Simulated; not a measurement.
# ScCd: the cost of one run

Method: reference: DFT r2SCAN, plane waves, PAW, scalar-relativistic, no spin polarisation.

1 further run of the same task is left out (it didn't finish).

## 1. The system as given

It takes space group Pm-3m (No. 221, cubic). The conventional cell has a = 3.360 Å, b = 3.360 Å, c = 3.360 Å, α = 90.00°, β = 90.00°, γ = 90.00°. Around Sc (site symmetry m-3m) lie 8 Cd at 2.91 Å. Cd (site symmetry m-3m) is surrounded by 8 Sc at 2.91 Å.

As a file:

```cif
data_structure
_symmetry_space_group_name_H-M 'P 1'
_symmetry_Int_Tables_number 1
_cell_length_a 3.3605
_cell_length_b 3.3605
_cell_length_c 3.3605
_cell_angle_alpha 90.000
_cell_angle_beta 90.000
_cell_angle_gamma 90.000
_cell_volume 37.95
loop_
_atom_site_label
_atom_site_type_symbol
_atom_site_fract_x
_atom_site_fract_y
_atom_site_fract_z
_atom_site_occupancy
Sc1 Sc 0.00000 0.00000 0.00000 1
Cd1 Cd 0.50000 0.50000 0.50000 1
```

## 2. The reference run

The input, input.yaml:

```yaml
crystal:
  lattice:
    - [3.36046, 0.0, 0.0]
    - [0.0, 3.36046, 0.0]
    - [0.0, 0.0, 3.36046]
  atoms:
    - { symbol: Sc, position: [0.0, 0.0, 0.0] }
    - { symbol: Cd, position: [0.5, 0.5, 0.5] }
  symmetry: { tolerance: 0.0003 }
kpoints:
  mp_grid: { grid: [5, 5, 5], shift: [0, 0, 0] }
magnetization:
  spin_polarized: false
scf:
  occupations: { method: fermi_dirac }
hamiltonian:
  pseudopotentials: { kind: paw }
  xc: r2scan
basis:
  ecutwfc: 500
output:
  forces: true
  stress: true
  eigenvalues: true
```

Run with:

```bash
$ dft run input.yaml --threads 1 --pin off --max-ram 2560MiB --backend cpu --events-out ev --progress --plain --runs-dir out
```

What time and memory should one allow on 1 thread of Intel Xeon 6975P-C (Granite Rapids), shared host?

About 1.4 s, with a peak of 0.39 GiB.
